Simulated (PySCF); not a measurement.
# C3H3BrN2: NMR shieldings, spin-spin couplings, relativistic core levels

Aim: compute the NMR shieldings, spin-spin couplings, relativistic core levels of C3H3BrN2 (`Brc1cn[nH]c1`).

Computed with PySCF 2.14.0 and routines of our own; the level stands in each step. Atoms count from 0.

## 1. The starting structure

9 atoms, charge 0, multiplicity 1; geometry from: GFN2-xTB.

## 2. Relaxing the molecule at PBE0-D3(BJ)/def2-SVP

What the job is given:

```
{"job": {"xc": "PBE0", "basis": "def2-SVP", "d3": "d3bj", "grid": 1, "maxiter": 30, "shake": 0.01, "kind": "geom"}, "charge": 0, "multiplicity": 1}
Br     2.790750     0.210830     0.224260
C      0.905200    -0.004460     0.066960
C      0.181880    -1.212320    -0.020010
N     -1.053900    -0.967630    -0.111290
N     -1.227890     0.344300    -0.103080
C     -0.048610     0.996520     0.011060
H      0.594700    -2.211330    -0.000920
H     -2.129480     0.763900    -0.161270
H      0.045160     2.063040     0.060550
```

The run is started by

```bash
OMP_NUM_THREADS=1 python heavy_run.py task.json out
```

The driver reads the jobs from task.json and runs them one after another.

The log of the run:

```text
step   0  E = -2798.72784173  max force = 0.085946
step   1  E = -2798.73370130  max force = 0.014686
step   2  E = -2798.73396345  max force = 0.006837
step   3  E = -2798.73393329  max force = 0.006801
step   4  E = -2798.73404359  max force = 0.001356
step   5  E = -2798.73404080  max force = 0.001236
step   6  E = -2798.73405051  max force = 0.000288
optimisation converged
```

Wall time 33 s (1 thread of Arm Neoverse V2, shared host); peak memory 0.5 GiB.

Along the way:

| step | energy from step 0 (eV) | largest force component (eV/Å) |
| --- | --- | --- |
| 0 | 0.0000 | 4.4195 |
| 1 | -0.1594 | 0.7552 |
| 2 | -0.1666 | 0.3516 |
| 3 | -0.1658 | 0.3497 |
| 4 | -0.1688 | 0.0697 |
| 5 | -0.1687 | 0.0636 |
| 6 | -0.1689 | 0.0148 |

Distances of close pairs at the start and the end, largest changes first:

| bond | before (Å) | after (Å) | change (Å) |
| --- | --- | --- | --- |
| C2–N3 | 1.263 | 1.324 | +0.061 |
| Br0–C1 | 1.904 | 1.862 | -0.042 |
| N4–H7 | 0.996 | 1.012 | +0.016 |
| C5–H8 | 1.072 | 1.087 | +0.015 |
| C2–H6 | 1.081 | 1.089 | +0.008 |
| N3–N4 | 1.323 | 1.328 | +0.004 |
| C1–C2 | 1.411 | 1.413 | +0.002 |
| C1–C5 | 1.384 | 1.382 | -0.001 |

The final coordinates are the input of the step that follows.

| at the end point | value |
| --- | --- |
| point group (found at 0.08 Å tolerance) | Cs |
| rotational constants (GHz, main isotopes) | 9.575, 1.271, 1.122 |
| dipole moment (D) | 2.54 |

## 3. NMR shieldings: PBE0/pcJ-2 Br:dyall-v3z (triple-zeta basis), spin–orbit

What the job is given:

```
{"job": {"kind": "hnmr", "xc": "PBE0", "basis": {"default": "pcJ-2", "Br": "dyall-v3z"}, "rel": "so"}, "charge": 0, "multiplicity": 1}
Br     1.542773    -0.908469    -0.380714
C     -0.301769    -1.133695    -0.500622
C     -1.020529    -2.346771    -0.591863
N     -2.322565    -2.114949    -0.661213
N     -2.443378    -0.793589    -0.617943
C     -1.263199    -0.140656    -0.520623
H     -0.630170    -3.362942    -0.607631
H     -3.366018    -0.379618    -0.657655
H     -1.183576     0.942391    -0.473577
```

Method: PBE0/pcJ-2 Br:dyall-v3z GIAO NMR shielding, X2C with spin-orbit coupling, screened-nuclear two-electron part, Gaussian nuclei, gas phase.

The log of the run:

```text
spin-free SCF
coarse grid: 40528 points
cycle   1  E = -2831.5715455571  dE =  1.099e+00  |g| = 3.675e-01  |ddm| = 2.237e+00
cycle   2  E = -2831.5595070000  dE =  1.204e-02  |g| = 4.099e-01  |ddm| = 5.516e-01
cycle   3  E = -2831.5928160257  dE = -3.331e-02  |g| = 1.336e-01  |ddm| = 3.167e-01
cycle   4  E = -2831.5962622679  dE = -3.446e-03  |g| = 3.795e-02  |ddm| = 7.954e-02
cycle   5  E = -2831.5965603595  dE = -2.981e-04  |g| = 1.116e-02  |ddm| = 2.511e-02
cycle   6  E = -2831.5965873282  dE = -2.697e-05  |g| = 2.830e-03  |ddm| = 8.170e-03
cycle   7  E = -2831.5965888376  dE = -1.509e-06  |g| = 1.271e-03  |ddm| = 2.253e-03
final grid: 84800 points
cycle   8  E = -2831.5965564561  dE =  2.716e-07  |g| = 5.000e-03  |ddm| = 2.775e-03
cycle   9  E = -2831.5965525169  dE =  3.939e-06  |g| = 4.795e-03  |ddm| = 4.226e-03
cycle  10  E = -2831.5965560501  dE = -3.533e-06  |g| = 2.743e-03  |ddm| = 4.420e-03
cycle  11  E = -2831.5965577236  dE = -1.674e-06  |g| = 3.692e-04  |ddm| = 1.669e-03
cycle  12  E = -2831.5965577552  dE = -3.159e-08  |g| = 3.660e-05  |ddm| = 2.391e-04
cycle  13  E = -2831.5965577554  dE = -1.801e-10  |g| = 7.582e-06  |ddm| = 1.985e-05
converged SCF energy = -2831.5965577554
two-component SCF
cycle   1  E = -2831.5288104951  dE = -2.832e+03  |FDS-SDF| = 2.628e+01
cycle   2  E = -2831.6759644197  dE = -1.472e-01  |FDS-SDF| = 9.682e-02
cycle   3  E = -2831.6760956513  dE = -1.312e-04  |FDS-SDF| = 4.098e-03
cycle   4  E = -2831.6761046757  dE = -9.024e-06  |FDS-SDF| = 1.950e-03
cycle   5  E = -2831.6761058126  dE = -1.137e-06  |FDS-SDF| = 9.523e-04
cycle   6  E = -2831.6761062946  dE = -4.820e-07  |FDS-SDF| = 1.555e-04
cycle   7  E = -2831.6761063121  dE = -1.751e-08  |FDS-SDF| = 9.693e-05
cycle   8  E = -2831.6761063148  dE = -2.675e-09  |FDS-SDF| = 1.550e-05
converged, E = -2831.6761063148

Field gradients (au) and densities at the nuclei (bohr^-3)
atom        Vxx        Vyy        Vzz        centre      nuclear mean
  0 Br    -4.1270    -4.2543     8.3813      44134.029      43494.511
  1 C     -0.0394    -0.2246     0.2641        126.580        126.575
  2 C     -0.0125    -0.1521     0.1647        126.636        126.632
  3 N      0.2136     0.7609    -0.9745        206.169        206.160
  4 N      0.1880     0.4728    -0.6608        205.480        205.470
  5 C      0.0876     0.1132    -0.2009        126.600        126.596
  6 H     -0.1299    -0.1519     0.2818          0.473          0.473
  7 H     -0.1529    -0.2127     0.3656          0.466          0.466
  8 H     -0.1284    -0.1561     0.2846          0.469          0.469
without picture change
  0 Br                           8.6833                     78478.926

Core orbital energies (eV)
atom   shell        mean    spread
  0 Br 1s       -13365.012   0.000
  0 Br 2s        -1754.285   0.000
  0 Br 3s         -247.277   0.000
  0 Br 4s          -22.724   0.000
  0 Br 2p1/2     -1577.946   0.000
  0 Br 2p3/2     -1530.535   0.068
  0 Br 3p1/2      -185.573   0.000
  0 Br 3p3/2      -178.623   0.213
  0 Br 3d3/2       -71.646   0.243
  0 Br 3d5/2       -70.554   0.326

Shielding tensors (ppm)
atom      isotropic    diamagn.    paramagn.     s11        s22        s33       span
  0 Br     2623.22     2984.83     -361.61    2142.85    2514.02    3212.79    1069.95
  1 C        79.97      244.60     -164.64      -5.21      99.46     145.65     150.85
  2 C        35.39      251.46     -216.07     -52.02      38.51     119.68     171.70
  3 N       -78.06      316.56     -394.63    -326.77     -90.94     183.52     510.29
  4 N        42.03      316.84     -274.81     -73.95      67.25     132.78     206.73
  5 C        49.86      253.03     -203.18     -32.42      49.91     132.08     164.49
  6 H        23.56       28.33       -4.77      20.65      22.23      27.80       7.15
  7 H        21.76       29.56       -7.80      16.59      22.37      26.30       9.71
  8 H        23.70       31.40       -7.71      20.91      23.32      26.85       5.94
```

It took 6.6 min on 1 thread of Arm Neoverse V2, shared host; peak memory 2.4 GiB.

In short:

| quantity | value |
| --- | --- |
| energy from spin-orbit coupling | -0.0795 Eh |

## 4. Spin-spin couplings: PBE0/pcJ-2 Br:dyall-v3z (triple-zeta basis), spin–orbit

The job, as its differences from that of step 3:

```diff
@@ -1,2 +1,2 @@
-{"job": {"kind": "hnmr", "xc": "PBE0", "basis": {"default": "pcJ-2", "Br": "dyall-v3z"}, "rel": "so"}, "charge": 0, "multiplicity": 1}
+{"job": {"kind": "hj", "xc": "PBE0", "basis": {"default": "pcJ-2", "Br": "dyall-v3z"}, "rel": "so", "atoms": [0]}, "charge": 0, "multiplicity": 1}
 Br     1.542773    -0.908469    -0.380714
```

Method: PBE0/pcJ-2 Br:dyall-v3z indirect spin-spin coupling, X2C with spin-orbit coupling, screened-nuclear two-electron part, Gaussian nuclei, gas phase.

The log of the run:

```text
spin-free SCF
coarse grid: 40528 points
cycle   1  E = -2831.5715455571  dE =  1.099e+00  |g| = 3.675e-01  |ddm| = 2.237e+00
cycle   2  E = -2831.5595070000  dE =  1.204e-02  |g| = 4.099e-01  |ddm| = 5.516e-01
cycle   3  E = -2831.5928160257  dE = -3.331e-02  |g| = 1.336e-01  |ddm| = 3.167e-01
cycle   4  E = -2831.5962622679  dE = -3.446e-03  |g| = 3.795e-02  |ddm| = 7.954e-02
cycle   5  E = -2831.5965603595  dE = -2.981e-04  |g| = 1.116e-02  |ddm| = 2.511e-02
cycle   6  E = -2831.5965873282  dE = -2.697e-05  |g| = 2.830e-03  |ddm| = 8.170e-03
cycle   7  E = -2831.5965888376  dE = -1.509e-06  |g| = 1.271e-03  |ddm| = 2.253e-03
final grid: 84800 points
cycle   8  E = -2831.5965564561  dE =  2.716e-07  |g| = 5.000e-03  |ddm| = 2.775e-03
cycle   9  E = -2831.5965525169  dE =  3.939e-06  |g| = 4.795e-03  |ddm| = 4.226e-03
cycle  10  E = -2831.5965560501  dE = -3.533e-06  |g| = 2.743e-03  |ddm| = 4.420e-03
cycle  11  E = -2831.5965577236  dE = -1.674e-06  |g| = 3.692e-04  |ddm| = 1.669e-03
cycle  12  E = -2831.5965577552  dE = -3.159e-08  |g| = 3.660e-05  |ddm| = 2.391e-04
cycle  13  E = -2831.5965577554  dE = -1.801e-10  |g| = 7.582e-06  |ddm| = 1.985e-05
converged SCF energy = -2831.5965577554
two-component SCF
cycle   1  E = -2831.5288104951  dE = -2.832e+03  |FDS-SDF| = 2.628e+01
cycle   2  E = -2831.6759644197  dE = -1.472e-01  |FDS-SDF| = 9.682e-02
cycle   3  E = -2831.6760956513  dE = -1.312e-04  |FDS-SDF| = 4.098e-03
cycle   4  E = -2831.6761046757  dE = -9.024e-06  |FDS-SDF| = 1.950e-03
cycle   5  E = -2831.6761058126  dE = -1.137e-06  |FDS-SDF| = 9.523e-04
cycle   6  E = -2831.6761062946  dE = -4.820e-07  |FDS-SDF| = 1.555e-04
cycle   7  E = -2831.6761063121  dE = -1.751e-08  |FDS-SDF| = 9.693e-05
cycle   8  E = -2831.6761063148  dE = -2.675e-09  |FDS-SDF| = 1.550e-05
converged, E = -2831.6761063148

Indirect spin-spin couplings
  i        j     bonds      J/Hz   K/1e19 T2/J   anisotropy/Hz
  0  79Br   1  13C    1     -205.82     -270.99       180.3
  0  79Br   2  13C    2       -4.82       -6.35        52.0
  0  79Br   3  15N    3        5.54      -18.08        -6.9
  0  79Br   4  15N    3        2.79       -9.12       -16.3
  0  79Br   5  13C    2        1.43        1.88        67.8
  0  79Br   6   1H    3       -1.44       -0.48         5.4
  0  79Br   7   1H    4       -2.41       -0.80         8.3
  0  79Br   8   1H    3       -1.66       -0.55         7.6
```

Run time: 5.5 min. Hardware: 1 thread of Arm Neoverse V2, shared host; peak memory 2 GiB.

In short:

| quantity | value |
| --- | --- |
| energy from spin-orbit coupling | -0.0795 Eh |

## 5. Relativistic core levels: PBE0/pcJ-2 Br:dyall-v3z (triple-zeta basis), spin–orbit

The job, as its differences from that of step 4:

```diff
@@ -1,2 +1,2 @@
-{"job": {"kind": "hj", "xc": "PBE0", "basis": {"default": "pcJ-2", "Br": "dyall-v3z"}, "rel": "so", "atoms": [0]}, "charge": 0, "multiplicity": 1}
+{"job": {"kind": "hxps", "xc": "PBE0", "basis": {"default": "pcJ-2", "Br": "dyall-v3z"}, "rel": "so", "holes": [[0, "3d"]]}, "charge": 0, "multiplicity": 1}
 Br     1.542773    -0.908469    -0.380714
```

With the program's defaults for keys left out, this is: PBE0/pcJ-2 Br:dyall-v3z core ionisation, delta-SCF with one localised hole, X2C with spin-orbit coupling, screened-nuclear two-electron part, Gaussian nuclei, gas phase.

The log of the run:

```text
spin-free SCF
coarse grid: 40528 points
cycle   1  E = -2831.5715455571  dE =  1.099e+00  |g| = 3.675e-01  |ddm| = 2.237e+00
cycle   2  E = -2831.5595070000  dE =  1.204e-02  |g| = 4.099e-01  |ddm| = 5.516e-01
cycle   3  E = -2831.5928160257  dE = -3.331e-02  |g| = 1.336e-01  |ddm| = 3.167e-01
cycle   4  E = -2831.5962622679  dE = -3.446e-03  |g| = 3.795e-02  |ddm| = 7.954e-02
cycle   5  E = -2831.5965603595  dE = -2.981e-04  |g| = 1.116e-02  |ddm| = 2.511e-02
cycle   6  E = -2831.5965873282  dE = -2.697e-05  |g| = 2.830e-03  |ddm| = 8.170e-03
cycle   7  E = -2831.5965888376  dE = -1.509e-06  |g| = 1.271e-03  |ddm| = 2.253e-03
final grid: 84800 points
cycle   8  E = -2831.5965564561  dE =  2.716e-07  |g| = 5.000e-03  |ddm| = 2.775e-03
cycle   9  E = -2831.5965525169  dE =  3.939e-06  |g| = 4.795e-03  |ddm| = 4.226e-03
cycle  10  E = -2831.5965560501  dE = -3.533e-06  |g| = 2.743e-03  |ddm| = 4.420e-03
cycle  11  E = -2831.5965577236  dE = -1.674e-06  |g| = 3.692e-04  |ddm| = 1.669e-03
cycle  12  E = -2831.5965577552  dE = -3.159e-08  |g| = 3.660e-05  |ddm| = 2.391e-04
cycle  13  E = -2831.5965577554  dE = -1.801e-10  |g| = 7.582e-06  |ddm| = 1.985e-05
converged SCF energy = -2831.5965577554
two-component SCF
cycle   1  E = -2831.5288104951  dE = -2.832e+03  |FDS-SDF| = 2.628e+01
cycle   2  E = -2831.6759644197  dE = -1.472e-01  |FDS-SDF| = 9.682e-02
cycle   3  E = -2831.6760956513  dE = -1.312e-04  |FDS-SDF| = 4.098e-03
cycle   4  E = -2831.6761046757  dE = -9.024e-06  |FDS-SDF| = 1.950e-03
cycle   5  E = -2831.6761058126  dE = -1.137e-06  |FDS-SDF| = 9.523e-04
cycle   6  E = -2831.6761062946  dE = -4.820e-07  |FDS-SDF| = 1.555e-04
cycle   7  E = -2831.6761063121  dE = -1.751e-08  |FDS-SDF| = 9.693e-05
cycle   8  E = -2831.6761063148  dE = -2.675e-09  |FDS-SDF| = 1.550e-05
converged, E = -2831.6761063148

Field gradients (au) and densities at the nuclei (bohr^-3)
atom        Vxx        Vyy        Vzz        centre      nuclear mean
  0 Br    -4.1270    -4.2543     8.3813      44134.029      43494.511
  1 C     -0.0394    -0.2246     0.2641        126.580        126.575
  2 C     -0.0125    -0.1521     0.1647        126.636        126.632
  3 N      0.2136     0.7609    -0.9745        206.169        206.160
  4 N      0.1880     0.4728    -0.6608        205.480        205.470
  5 C      0.0876     0.1132    -0.2009        126.600        126.596
  6 H     -0.1299    -0.1519     0.2818          0.473          0.473
  7 H     -0.1529    -0.2127     0.3656          0.466          0.466
  8 H     -0.1284    -0.1561     0.2846          0.469          0.469
without picture change
  0 Br                           8.6833                     78478.926

Core orbital energies (eV)
atom   shell        mean    spread
  0 Br 1s       -13365.012   0.000
  0 Br 2s        -1754.285   0.000
  0 Br 3s         -247.277   0.000
  0 Br 4s          -22.724   0.000
  0 Br 2p1/2     -1577.946   0.000
  0 Br 2p3/2     -1530.535   0.068
  0 Br 3p1/2      -185.573   0.000
  0 Br 3p3/2      -178.623   0.213
  0 Br 3d3/2       -71.646   0.243
  0 Br 3d5/2       -70.554   0.326

hole in 3d5/2 of atom 0
cycle   1  E = -2828.5092365864  dE = -2.829e+03  |FDS-SDF| = 2.205e+00
cycle   2  E = -2828.6018558541  dE = -9.262e-02  |FDS-SDF| = 2.220e+00
cycle   3  E = -2828.8713325652  dE = -2.695e-01  |FDS-SDF| = 1.961e-01
cycle   4  E = -2828.8724648978  dE = -1.132e-03  |FDS-SDF| = 1.577e-01
cycle   5  E = -2828.8778648549  dE = -5.400e-03  |FDS-SDF| = 2.256e-02
cycle   6  E = -2828.8779730919  dE = -1.082e-04  |FDS-SDF| = 7.422e-03
cycle   7  E = -2828.8779878208  dE = -1.473e-05  |FDS-SDF| = 1.108e-03
cycle   8  E = -2828.8779887273  dE = -9.065e-07  |FDS-SDF| = 6.534e-04
cycle   9  E = -2828.8779888929  dE = -1.655e-07  |FDS-SDF| = 2.330e-04
cycle  10  E = -2828.8779889238  dE = -3.096e-08  |FDS-SDF| = 4.609e-05
converged, E = -2828.8779889238

Core binding energies (eV)
atom   line    delta-SCF   -orbital   splitting
  0 Br 3d5/2      76.069      70.55     1.092
```

Run time: 4.1 min. Hardware: 1 thread of Arm Neoverse V2, shared host; peak memory 2.3 GiB.

From this job:

| quantity | value |
| --- | --- |
| energy from spin-orbit coupling | -0.0795 Eh |

## 6. Summary of results

| quantity | value |
| --- | --- |
| point group | Cs |
| rotational constants (main isotopes) | 9.57, 1.27, 1.12 GHz |
| energy from spin-orbit coupling (step 3, PBE0/pcJ-2 Br:dyall-v3z (triple-zeta basis), spin–orbit) | -0.0795 Eh |
| shieldings (step 3, PBE0/pcJ-2 Br:dyall-v3z (triple-zeta basis), spin–orbit) | Br0 2623.2, C1 80.0, C2 35.4, N3 -78.1, N4 42.0, C5 49.9 ppm |
| energy from spin-orbit coupling (step 4, PBE0/pcJ-2 Br:dyall-v3z (triple-zeta basis), spin–orbit) | -0.0795 Eh |
| largest reduced coupling (step 4, PBE0/pcJ-2 Br:dyall-v3z (triple-zeta basis), spin–orbit) | Br0–C1: J = -205.8 Hz, K = -271·10¹⁹ T²/J |
| Br0 3d5/2 binding energy (step 5, PBE0/pcJ-2 Br:dyall-v3z (triple-zeta basis), spin–orbit) | 76.1 eV, 3d3/2 77.2 eV |
| energy from spin-orbit coupling (step 5, PBE0/pcJ-2 Br:dyall-v3z (triple-zeta basis), spin–orbit) | -0.0795 Eh |

In words: Over 6 steps the energy fell by 0.169 eV; of the bonded pairs, C2–N3 changed most, 1.263 to 1.324 Å. No frequency check was run at this level, so the end point may be a saddle. In step 3, Br0 has the widest tensor, 1070 ppm.
